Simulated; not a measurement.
# SrCaF4: the cell at several levels of theory

Aim: relax SrCaF4 in the fluorite host structure with PBE, r2SCAN and PBEsol and see how far the functionals disagree on the cell. This is a trial cell built on a prototype, not taken from a measured structure, and it needn't be the compound's ground state.

The runs shown are made with an electronic-structure code. PAW datasets, plane waves, zero pressure. Values at 0 K without nuclear motion; spin polarisation is off, and the phase may be a hypothetical one.

**1. The cell**

The symmetry is R-3m (No. 166, trigonal); conventional cell a = 4.001 Å, c = 19.603 Å, 15.10 Å³ an atom. Near Ca stand 8 F at 2.45 Å; near F stand 3 Sr at 2.45 Å and 1 Ca at 2.45 Å; near F stand 3 Ca at 2.45 Å and 1 Sr at 2.45 Å; near Sr stand 8 F at 2.45 Å.

Structure file:

```cif
data_structure
_symmetry_space_group_name_H-M 'R-3m:H'
_symmetry_Int_Tables_number 166
_cell_length_a 4.0015
_cell_length_b 4.0015
_cell_length_c 19.6032
_cell_angle_alpha 90.000
_cell_angle_beta 90.000
_cell_angle_gamma 120.000
_cell_volume 271.83
loop_
_atom_site_label
_atom_site_type_symbol
_atom_site_symmetry_multiplicity
_atom_site_Wyckoff_symbol
_atom_site_fract_x
_atom_site_fract_y
_atom_site_fract_z
_atom_site_occupancy
Ca1 Ca 3 a 0.00000 0.00000 0.00000 1
F1 F 6 c 0.33333 0.66667 0.79167 1
F2 F 6 c 0.66667 0.33333 0.70833 1
Sr1 Sr 3 b 0.66667 0.33333 0.83333 1
```

**2. PBE: cell and atoms**

Contents of input.yaml:

```yaml
crystal:
  lattice:
    - [2.00074726, 1.15513197, 6.5344132]
    - [-2.00074726, 1.15513197, 6.5344132]
    - [0.0, -2.31026394, 6.5344132]
  atoms:
    - { symbol: Ca, position: [0.0, 0.0, 0.0] }
    - { symbol: F, position: [0.125, 0.125, 0.125] }
    - { symbol: F, position: [0.375, 0.375, 0.375] }
    - { symbol: Sr, position: [0.5, 0.5, 0.5] }
    - { symbol: F, position: [0.625, 0.625, 0.625] }
    - { symbol: F, position: [0.875, 0.875, 0.875] }
kpoints:
  mp_grid: { grid: [6, 6, 6] }
hamiltonian:
  xc: pbe
scf:
  occupations: { method: fermi_dirac, width: 0.02 }
relax:
  f_tol: 0.005
  cell: {}
output:
  write_density: true
  write_potential: true
  elf: true
  volumetric_format: npy
```

The run is started by

```
dft run input.yaml --threads 2 --pin off --max-ram 18432MiB --backend cpu --events-out ev --progress --plain --runs-dir out
```

Log:

```text
basis.fft_grid_basis auto: the FFT boxes are laid along the combinations [[1, -1, 0], [0, 1, 0], [0, -1, 1]] of the cell's own vectors, 4.001, 6.931 and 4.001 Å long. The dense box has 27×48×27 points. Along the cell's own vectors, as sized, it would have 48×48×48, 3.16 times as many. Of the 12 symmetry operations that the crystal satisfies within crystal.symmetry.tolerance (time reversal apart; of a slab, those that keep its plane) the dense box along the cell's own vectors carries 12, and the one as laid loses 8 of those. basis.fft_grid_basis: typed keeps the cell's own vectors: state it where this run's energies or levels are differenced outside the engine with another run's, or held beside a run that keeps those vectors. Those combinations have planes normal to reciprocal vector 3, as the cell's own vectors have. Each planar average written beside output.write_density, output.write_potential has a row for each plane of the box: 27. The volumetric files lie along those combinations, not along the cell's own vectors: a cube or XSF file states them, and fields.json those of NumPy files.
Engine: dft, x86_64-unknown-linux-gnu
Pseudopotentials: kind: paw
Pseudopotential: Ca, paw, valence charge 10, recommended cutoff 420 eV (normal), Ca.paw
Pseudopotential: F, paw, valence charge 7, recommended cutoff 420 eV (normal), F.paw
Pseudopotential: Sr, paw, valence charge 10, recommended cutoff 420 eV (normal), Sr.paw
Functional definition: PBE
  parameter kappa = 0.804
  parameter beta = 0.06672455060314922
  exchange = pbe_x(kappa = kappa, mu = beta*pi^2/3)
  correlation = pbe_c(beta = beta)
Crystal: 6 atoms, lattice volume = 90.611 Å³
Basis set: ecut = 420 eV, 1779 PW (Γ), FFT grids on a1−a2, a2, −a2+a3, exchange–correlation on 54×96×54 points (8 copies of the dense FFT grid, shifted against one another)
Bands: 30, of which v1, the nominal top of the filled ones, is band 24 counted from 1 (23 counted from 0)
Symmetry: 12 space group operations
Space group: R-3m (ITA 166), of the structure as read, at distance tolerance 4.5e-5 Å
k-points: 32 of 216
Non-local potential: Ca, projectors of the file, l = 0: 3, l = 1: 2, l = 2: 2
Non-local potential: F, projectors of the file, l = 0: 2, l = 1: 2, l = 2: 1
Non-local potential: Sr, projectors of the file, l = 0: 3, l = 1: 2, l = 2: 2
PAW form: soft (Blöchl's): semilocal exchange-correlation on the pseudo side does not see the compensation charge
PAW one-centre angular grid: Ca, 110 points (default); XC on 64 Gauss nodes
PAW one-centre angular grid: F, 110 points (default); XC on 64 Gauss nodes
PAW one-centre angular grid: Sr, 110 points (default); XC on 64 Gauss nodes
Initial density: superposition of atomic densities (neutral atoms: chi_scale 0, normalization atom), corrected by the library's trained network
Initial wavefunctions: pseudopotential atomic-orbital guess
Functional: x = pbe(κ = 0.804, μ = 0.2195149727645171), c = pbe(β = 0.06672455060314922)
SCF iter   1: F=—  HF=-8606.833426 eV  |F-HF|=—  |Δ(HF+E_count)|=         —  Δρ=6.73e-4  dr2=3.67e-4  ethr=1.77e-3  ⟨swp⟩=9.3  Hψ=5422  notcnv=0
preconditioner: auto → Resta (q_TF=auto, 2.454 Å⁻¹)  ε∞=3.3  [insulator: Δε(μ)=7.000 eV  Ē_g=17.245 eV  σ=0.020 eV  W_gap=1.00  n_scr=28 (ndim 8)  ℏωp=25.9 eV  f_vac=0.123  D(μ)=0.00/eV (n_scr^D=0)  ε∞_Penn≈3.3]
SCF iter   2: F=—  HF=-8606.839326 eV  |F-HF|=—  |Δ(HF+E_count)|=   5.90e-3  Δρ=6.75e-4  dr2=3.99e-4  ethr=7.65e-7  ⟨swp⟩=3.0  Hψ=2782  notcnv=0  defer=27
SCF iter   3: F=—  HF=-8606.839330 eV  |F-HF|=—  |Δ(HF+E_count)|=   4.29e-6  Δρ=2.99e-4  dr2=1.49e-4  ethr=7.65e-7  ⟨swp⟩=2.0  Hψ=1218  notcnv=0  defer=27
SCF iter   4: F=—  HF=-8606.839376 eV  |F-HF|=—  |Δ(HF+E_count)|=   4.53e-5  Δρ=1.35e-4  dr2=1.61e-5  ethr=3.11e-7  ⟨swp⟩=2.0  Hψ=1342  notcnv=0  defer=27
SCF iter   5: F=—  HF=-8606.839189 eV  |F-HF|=—  |Δ(HF+E_count)|=   1.86e-4  Δρ=5.82e-5  dr2=3.02e-6  ethr=3.36e-8  ⟨swp⟩=2.1  Hψ=1640  notcnv=0  defer=27
SCF iter   6: F=—  HF=-8606.839190 eV  |F-HF|=—  |Δ(HF+E_count)|=   7.05e-7  Δρ=3.56e-5  dr2=7.72e-7  ethr=6.29e-9  ⟨swp⟩=2.0  Hψ=1320  notcnv=0  defer=28
SCF iter   7: F=—  HF=-8606.839190 eV  |F-HF|=—  |Δ(HF+E_count)|=   4.86e-8  Δρ=1.60e-5  dr2=3.32e-7  ethr=1.61e-9  ⟨swp⟩=2.1  Hψ=1463  notcnv=0  defer=28
SCF iter   8: F=-8606.839190 eV  HF=-8606.839190 eV  |F-HF|=4.64e-8  |Δ(HF+E_count)|=   9.53e-8  Δρ=6.50e-6  dr2=5.66e-8  ethr=2.08e-10  ⟨swp⟩=7.6  Hψ=6723  notcnv=0
SCF 1 converged in 8 iterations: F = -8606.839190 eV  dr2 = 5.66e-8
relax step   1: F+E_penalty+E_count = -8606.83918993 eV  Δ(F+E_penalty+E_count) = +0.000e0 eV  max|allowed force component| = 5.565e-1 eV/Å  Δτ_max = 0.0000 Å  P = +1.640 GPa  Ω = 90.611 Å³  (8 SCF iters, dr2 threshold 1.00e-7 eV, accepted)
Crystal: 6 atoms, lattice volume = 92.875 Å³
Basis set: ecut = 420 eV, 1805 PW (Γ), FFT grids on a1−a2, a2, −a2+a3, exchange–correlation on 54×96×54 points (8 copies of the dense FFT grid, shifted against one another)
Initial density: handed on by an earlier stage of this run
Initial wavefunctions: those handed on with the density
iter 1 solved again at ethr=1.37e-4 eV; its pass at ethr=3.10e-3 eV (dr2=6.59e-2 eV) is discarded
SCF iter   1: F=—  HF=-8606.927446 eV  |F-HF|=—  |Δ(HF+E_count)|=         —  Δρ=1.33e-2  dr2=6.63e-2  ethr=1.37e-4  ⟨swp⟩=2.0  Hψ=5636  notcnv=0
preconditioner: auto → Resta (q_TF=auto, 2.444 Å⁻¹)  ε∞=3.2  [insulator: Δε(μ)=6.714 eV  Ē_g=17.353 eV  σ=0.020 eV  W_gap=1.00  n_scr=28 (ndim 8)  ℏωp=25.6 eV  f_vac=0.130  D(μ)=0.00/eV (n_scr^D=0)  ε∞_Penn≈3.2]
SCF iter   2: F=—  HF=-8606.911997 eV  |F-HF|=—  |Δ(HF+E_count)|=   1.54e-2  Δρ=6.35e-3  dr2=1.71e-2  ethr=1.37e-4  ⟨swp⟩=3.2  Hψ=1779  notcnv=0
SCF iter   3: F=—  HF=-8606.908056 eV  |F-HF|=—  |Δ(HF+E_count)|=   3.94e-3  Δρ=1.73e-3  dr2=2.18e-3  ethr=3.56e-5  ⟨swp⟩=3.3  Hψ=1894  notcnv=0  defer=1
SCF iter   4: F=—  HF=-8606.907551 eV  |F-HF|=—  |Δ(HF+E_count)|=   5.04e-4  Δρ=6.74e-4  dr2=4.17e-4  ethr=4.55e-6  ⟨swp⟩=2.0  Hψ=1847  notcnv=0  defer=5
SCF iter   5: F=—  HF=-8606.907383 eV  |F-HF|=—  |Δ(HF+E_count)|=   1.68e-4  Δρ=1.76e-4  dr2=3.94e-5  ethr=8.70e-7  ⟨swp⟩=2.0  Hψ=1359  notcnv=0  defer=5
SCF iter   6: F=—  HF=-8606.907385 eV  |F-HF|=—  |Δ(HF+E_count)|=   1.88e-6  Δρ=1.02e-4  dr2=5.99e-6  ethr=8.22e-8  ⟨swp⟩=2.0  Hψ=1344  notcnv=0  defer=5
SCF iter   7: F=-8606.907385 eV  HF=-8606.907384 eV  |F-HF|=3.26e-7  |Δ(HF+E_count)|=   5.48e-7  Δρ=1.68e-5  dr2=1.83e-7  ethr=1.25e-9  ⟨swp⟩=8.7  Hψ=7657  notcnv=0
SCF 2 converged in 7 iterations: F = -8606.907385 eV  dr2 = 1.83e-7
relax step   2: F+E_penalty+E_count = -8606.90738477 eV  Δ(F+E_penalty+E_count) = -6.819e-2 eV  max|allowed force component| = 2.388e-1 eV/Å  Δτ_max = 0.1162 Å  P = -0.863 GPa  Ω = 92.875 Å³  energy of the carried Pulay correction = -7.098e-3 eV  (7 SCF iters, dr2 threshold 6.00e-7 eV, accepted)
Crystal: 6 atoms, lattice volume = 92.067 Å³
iter 1 solved again at ethr=1.29e-5 eV; its pass at ethr=3.10e-3 eV (dr2=6.21e-3 eV) is discarded
SCF iter   1: F=—  HF=-8606.931006 eV  |F-HF|=—  |Δ(HF+E_count)|=         —  Δρ=4.02e-3  dr2=6.17e-3  ethr=1.29e-5  ⟨swp⟩=2.9  Hψ=5804  notcnv=0
preconditioner: auto → Resta (q_TF=auto, 2.448 Å⁻¹)  ε∞=3.2  [insulator: Δε(μ)=6.738 eV  Ē_g=17.383 eV  σ=0.020 eV  W_gap=1.00  n_scr=28 (ndim 8)  ℏωp=25.7 eV  f_vac=0.126  D(μ)=0.00/eV (n_scr^D=0)  ε∞_Penn≈3.2]
SCF iter   2: F=—  HF=-8606.929582 eV  |F-HF|=—  |Δ(HF+E_count)|=   1.42e-3  Δρ=1.95e-3  dr2=1.50e-3  ethr=1.29e-5  ⟨swp⟩=2.5  Hψ=1548  notcnv=0
SCF iter   3: F=—  HF=-8606.929262 eV  |F-HF|=—  |Δ(HF+E_count)|=   3.20e-4  Δρ=6.05e-4  dr2=2.63e-4  ethr=3.13e-6  ⟨swp⟩=2.0  Hψ=1768  notcnv=0
SCF iter   4: F=—  HF=-8606.929133 eV  |F-HF|=—  |Δ(HF+E_count)|=   1.29e-4  Δρ=1.87e-4  dr2=4.03e-5  ethr=5.48e-7  ⟨swp⟩=2.0  Hψ=1589  notcnv=0
SCF iter   5: F=—  HF=-8606.929126 eV  |F-HF|=—  |Δ(HF+E_count)|=   6.94e-6  Δρ=4.06e-5  dr2=2.26e-6  ethr=8.40e-8  ⟨swp⟩=2.0  Hψ=1344  notcnv=0
SCF iter   6: F=—  HF=-8606.929127 eV  |F-HF|=—  |Δ(HF+E_count)|=   9.25e-7  Δρ=4.17e-5  dr2=8.90e-7  ethr=1.25e-9  ⟨swp⟩=10.8  Hψ=7262  notcnv=0
SCF iter   7: F=-8606.929127 eV  HF=-8606.929127 eV  |F-HF|=4.50e-8  |Δ(HF+E_count)|=   1.34e-7  Δρ=5.20e-6  dr2=2.15e-8  ethr=1.25e-9  ⟨swp⟩=9.9  Hψ=7004  notcnv=0
SCF 3 converged in 7 iterations: F = -8606.929127 eV  dr2 = 2.15e-8
relax step   3: F+E_penalty+E_count = -8606.92912690 eV  Δ(F+E_penalty+E_count) = -2.174e-2 eV  max|allowed force component| = 3.909e-2 eV/Å  Δτ_max = 0.0355 Å  P = -0.160 GPa  Ω = 92.067 Å³  energy of the carried Pulay correction = -4.586e-3 eV  (7 SCF iters, dr2 threshold 6.00e-7 eV, accepted)
[... 9 lines left out ...]
relax step   4: F+E_penalty+E_count = -8606.93002743 eV  Δ(F+E_penalty+E_count) = -9.005e-4 eV  max|allowed force component| = 1.816e-2 eV/Å  Δτ_max = 0.0035 Å  P = -0.004 GPa  Ω = 91.888 Å³  energy of the carried Pulay correction = -4.026e-3 eV  (5 SCF iters, dr2 threshold 2.83e-7 eV, accepted)
[... 9 lines left out ...]
relax step   5: F+E_penalty+E_count = -8606.93022849 eV  Δ(F+E_penalty+E_count) = -2.011e-4 eV  max|allowed force component| = 3.743e-3 eV/Å  Δτ_max = 0.0028 Å  P = +0.017 GPa  Ω = 91.865 Å³  energy of the carried Pulay correction = -3.955e-3 eV  (5 SCF iters, dr2 threshold 4.77e-8 eV, accepted)
[... 11 lines left out ...]
relax step   6: F+E_penalty+E_count = -8606.93458485 eV  Δ(F+E_penalty+E_count) = -4.356e-3 eV  max|allowed force component| = 3.831e-3 eV/Å  Δτ_max = 0.0000 Å  P = +0.122 GPa  Ω = 91.865 Å³  stress off target by 1.64e-1 GPa  SCF on the basis re-selected at this cell (its energy is not comparable with the rows above)  (7 SCF iters)
[... 10 lines left out ...]
relax step   7: F+E_penalty+E_count = -8606.93422185 eV  Δ(F+E_penalty+E_count) = +3.630e-4 eV  max|allowed force component| = 5.291e-4 eV/Å  Δτ_max = 0.0003 Å  P = +0.006 GPa  Ω = 92.011 Å³  energy of the carried Pulay correction = -4.617e-4 eV  (5 SCF iters, dr2 threshold 6.76e-8 eV, accepted)
iter 1 solved again at ethr=1.11e-6 eV; its pass at ethr=3.10e-3 eV (dr2=5.32e-4 eV) is discarded
SCF iter   1: F=—  HF=-8606.934627 eV  |F-HF|=—  |Δ(HF+E_count)|=         —  Δρ=2.28e-5  dr2=1.27e-7  ethr=1.11e-6  ⟨swp⟩=3.0  Hψ=8198  notcnv=0
eigensolver tolerance schedule: the retry pair's looser diagonalisation over-reported the residual by 4186.60 of it (diagonalisation noise at an unbounded share of the residual, at the tolerance the schedule requests for it); recorded, not acted on — ethr = c·dr2/N_el stays at c = 1.0e-1
preconditioner: auto → Resta (q_TF=auto, 2.448 Å⁻¹)  ε∞=3.2  [insulator: Δε(μ)=6.797 eV  Ē_g=17.383 eV  σ=0.020 eV  W_gap=1.00  n_scr=28 (ndim 8)  ℏωp=25.7 eV  f_vac=0.126  D(μ)=0.00/eV (n_scr^D=0)  ε∞_Penn≈3.2]
SCF iter   2: F=—  HF=-8606.934584 eV  |F-HF|=—  |Δ(HF+E_count)|=   4.34e-5  Δρ=1.28e-5  dr2=8.91e-8  ethr=2.65e-10  ⟨swp⟩=3.3  Hψ=2448  notcnv=0
SCF iter   3: F=—  HF=-8606.934584 eV  |F-HF|=—  |Δ(HF+E_count)|=   2.96e-9  Δρ=7.15e-6  dr2=1.95e-8  ethr=1.86e-10  ⟨swp⟩=2.1  Hψ=1254  notcnv=0
SCF iter   4: F=—  HF=-8606.934584 eV  |F-HF|=—  |Δ(HF+E_count)|=   2.43e-8  Δρ=1.14e-6  dr2=8.42e-10  ethr=4.06e-11  ⟨swp⟩=2.0  Hψ=1656  notcnv=0
SCF iter   5: F=—  HF=-8606.934584 eV  |F-HF|=—  |Δ(HF+E_count)|=   1.12e-9  Δρ=1.03e-6  dr2=5.16e-10  ethr=1.75e-12  ⟨swp⟩=2.0  Hψ=1502  notcnv=0
SCF iter   6: F=—  HF=-8606.934584 eV  |F-HF|=—  |Δ(HF+E_count)|=  5.60e-10  Δρ=5.42e-7  dr2=1.36e-10  ethr=1.08e-12  ⟨swp⟩=2.3  Hψ=1483  notcnv=0
SCF iter   7: F=-8606.934584 eV  HF=-8606.934584 eV  |F-HF|=1.46e-11  |Δ(HF+E_count)|=  9.82e-11  Δρ=2.26e-7  dr2=2.29e-11  ethr=1.00e-12  ⟨swp⟩=7.0  Hψ=4849  notcnv=0
SCF 8 converged in 7 iterations: F = -8606.934584 eV  dr2 = 2.29e-11
relax step   8: F+E_penalty+E_count = -8606.93458368 eV  Δ(F+E_penalty+E_count) = -3.618e-4 eV  max|allowed force component| = 5.468e-4 eV/Å  Δτ_max = 0.0000 Å  P = +0.011 GPa  Ω = 92.011 Å³  stress off target by 2.13e-2 GPa  SCF on the basis re-selected at this cell (its energy is not comparable with the rows above)  (7 SCF iters)
basis re-selected at this cell: Δ(F+E_penalty+E_count) = -3.618e-4 eV, ΔP = +0.005 GPa vs the last step (what re-selecting the basis moved, of the pressure what is left beyond the Pulay correction that the steps carried, after the strain that the cell walked since its last selection, with what the two solves' SCF thresholds leave and, on support functions, any second-order correction that the steps lacked; it is no measure of the basis error at this ecutwfc). This SCF's stress stands 2.13e-2 GPa from its target on what of the cell is left free (relax.cell.stress_tol is 5.00e-2 GPa) and its largest allowed force component is 5.47e-4 eV/Å (relax.f_tol is 5.00e-3 eV/Å): within both
SCF converged after 7 iterations
Free energy (F): -8606.934584 eV
Harris-Foulkes:  -8606.934584 eV  (|F-HF|=1.46e-11)
Internal energy: -8606.934584 eV  (E = F + TS)
E sigma→0 (E₀):  -8606.934584 eV
Fermi energy:    6.509944 eV
--- Per-component energies (eV) ---
  E_band       = -344.125082
  E_kinetic    = 1353.261068
  E_local      = -3655.856522  (includes V_loc(G=0)·N_el)
  E_nonlocal   = 558.941721
  E_hartree    = 1258.219340
  E_xc         = -633.793529
  E_vxc        = -747.466215  (∫ρ·V_xc dr)
  E_paw        = -4355.066557  (= ΣΔE_a)
  E_vpaw       = -369.452081  (= ΣTr[D̂ρ^β])
  E_aug_tail   = 0.008295  (compensation charges beyond the density's cutoff)
  E_ewald      = -3132.648399
  E_smearing   = -0.000000  (= −TS)
  E_closure    = 0.000000  (closes the sum)
  Σ components = -8606.934584   (vs F -8606.934584, Δ=0.00e0)
--- Forces (eV/Å), atoms counted from 1 ---
  atom   1  Ca    -0.00000000     0.00000000    -0.00000000
  atom   2  F     -0.00000000    -0.00000000     0.00025121
  atom   3  F      0.00000000     0.00000000    -0.00054683
  atom   4  Sr     0.00000000    -0.00000000     0.00000000
  atom   5  F     -0.00000000    -0.00000000     0.00054683
  atom   6  F      0.00000000     0.00000000    -0.00025121
  max |Σ_I F_I| component: 1.08e-19 eV/Å
--- Stress (GPa, compression-positive) ---
        0.021306       0.000000      -0.000000
        0.000000       0.021306       0.000000
       -0.000000       0.000000      -0.010579
  P = ⅓ Tr σ = 0.0107 GPa (0.107 kbar)
--- Band table (eV; the first three rows and the last of 32) ---
  k-point 0: bands = ["-33.2131", "-27.2731", "-16.8223", "-16.7110", "-16.2806", "-15.9435", "-14.1727", "-14.1727", "-13.9668", "-9.2466", "-9.2466", "-9.0925", "1.0487", "1.0957", "1.0957", "1.7539", "1.7539", "1.9072", "2.0296", "2.2408", "2.2408", "2.8721", "2.9022", "2.9022", "9.8913", "12.1235", "12.1235", "12.6471", "12.9651", "12.9651"]
  k-point 1: bands = ["-33.2101", "-27.2614", "-16.8072", "-16.7445", "-16.3606", "-15.9768", "-14.1808", "-14.0720", "-13.9846", "-9.2764", "-9.2244", "-9.1168", "1.1062", "1.1826", "1.2771", "1.5186", "1.7470", "1.8357", "2.2024", "2.2204", "2.3270", "2.7838", "2.8778", "2.8797", "10.5054", "11.8254", "12.1951", "12.3863", "12.7808", "13.1418"]
  k-point 2: bands = ["-33.2042", "-27.2377", "-16.8121", "-16.7703", "-16.4926", "-16.0626", "-14.1969", "-14.0550", "-13.8473", "-9.3349", "-9.2565", "-9.0856", "1.0315", "1.3769", "1.4241", "1.6170", "1.6949", "1.8905", "1.9753", "2.2419", "2.3929", "2.8127", "2.8833", "2.9433", "11.4471", "11.5536", "12.3399", "12.4558", "12.7502", "13.2385"]
  k-point 31: bands = ["-33.2130", "-27.2733", "-16.8587", "-16.6817", "-16.2460", "-15.9685", "-14.1727", "-14.1727", "-13.9666", "-9.2471", "-9.2471", "-9.1028", "1.2068", "1.2068", "1.3469", "1.5740", "1.5740", "1.6164", "2.3509", "2.3691", "2.3691", "2.4413", "2.8298", "2.8298", "11.0531", "11.3030", "12.1367", "12.1367", "12.9346", "12.9346"]
--- Relaxed structure (6 steps of the walk, 6 accepted, 2 SCFs on fresh bases) ---
  F+E_penalty+E_count = -8606.93458368 eV   max|allowed force component| = 5.468e-4 eV/Å   (the final SCF, on the basis selected at the relaxed cell)
  cell:  # Å, volume = 92.0112 Å³
    - [2.014073879378114, 1.1628260964267476, 6.547855057554613]
    - [-2.014073879378114, 1.1628260964267476, 6.547855057554613]
    - [-7.359137626546102e-34, -2.3256521928534952, 6.547855057554613]
  atoms:
    - { symbol: Ca, position: [-2.9296303426001236e-19, -2.9296303426001236e-19, -2.929630342600125e-19] }
    - { symbol: F, position: [0.1207614427582229, 0.1207614427582229, 0.1207614427582229] }
    - { symbol: F, position: [0.37103607674953315, 0.37103607674953315, 0.37103607674953315] }
    - { symbol: Sr, position: [0.5, 0.5, 0.5] }
    - { symbol: F, position: [0.628963923250467, 0.628963923250467, 0.628963923250467] }
    - { symbol: F, position: [0.8792385572417772, 0.8792385572417772, 0.8792385572417772] }
```

Run time: 17 s. Hardware: 2 threads of AMD EPYC 7R13 (Zen 3), shared host; peak memory 0.52 GiB.

The steps:

| step | energy change (meV/atom) | largest force (eV/Å) | pressure (GPa) | volume (Å³/atom) |
| --- | --- | --- | --- | --- |
| 1 | 0.0 | 0.5565 | 1.64 | 15.102 |
| 2 | -11.4 | 0.2388 | -0.86 | 15.479 |
| 3 | -15.0 | 0.0391 | -0.16 | 15.345 |
| 4 | -15.1 | 0.0182 | 0.00 | 15.315 |
| 5 | -15.2 | 0.0037 | 0.02 | 15.311 |
| 6 | -15.9 | 0.0038 | 0.12 | 15.311 |
| 7 | -15.8 | 0.0005 | 0.01 | 15.335 |
| 8 | -15.9 | 0.0005 | 0.01 | 15.335 |

Steps 6, 8 solve the same cell on a plane-wave basis chosen anew, so the energy can jump there without a move.

The table lists every geometry solved, with passes on a fresh basis, whose energies don't compare exactly with the rows above.

```
                       before   after   change
                a (Å)   4.001   4.028  +0.67 %
                c (Å)  19.603  19.644  +0.21 %
     volume (Å³/atom)  15.102  15.335  +1.55 %
shortest distance (Å)   2.450   2.372  -3.19 %
          space group    R-3m    R-3m     same
```

The maps below are laid out on this run's own conventional cell (a, b, c = 4.028, 4.028, 19.644 Å).

Density in a lattice plane of the grid's cell (edges 4.03 and 19.64 Å, at 0.000 of the third edge), which holds Ca and F and Sr.

Ten even steps from ' ' (0.00 e/Å³) to '@' (6.90 e/Å³):
```
            
%%..      ..
--          
            
            
            
%%..      ..
--          
            
..::      ::
            
--          
%%..      ..
            
            
            
--          
%%..      ..
            
@@--      --
```
Columns run along the first of these edges and rows up along the second, over one cell in 6 and 20 even steps from the bottom left corner. Atoms in the plane (fractional): Ca at (0.00, 0.00), F at (0.00, 0.12), F at (0.00, 0.37), Sr at (0.00, 0.50), F at (0.00, 0.63), F at (0.00, 0.88).

ELF in the same plane.

Ten even steps from ' ' (0.00) to '@' (0.85):
```
--    --    
%%%%      %%
@@##  --  ##
            
            
..          
%%%%      %%
@@##      ##
##--  ==  --
  @@..  ..@@
##--  ==  --
@@##      ##
%%%%      %%
..          
            
            
@@##  --  ##
%%%%      %%
--    --    
%%@@      @@
```
Columns run along the first of these edges and rows up along the second, over one cell in 6 and 20 even steps from the bottom left corner. Atoms in the plane (fractional): Ca at (0.00, 0.00), F at (0.00, 0.12), F at (0.00, 0.37), Sr at (0.00, 0.50), F at (0.00, 0.63), F at (0.00, 0.88).

Both are smooth fields of the valence electrons: close to the nuclei they are not physical.

Outside the cores ELF peaks at 0.83 in the shell around F, 0.6 Å from F.

[end of part 1 of 3]
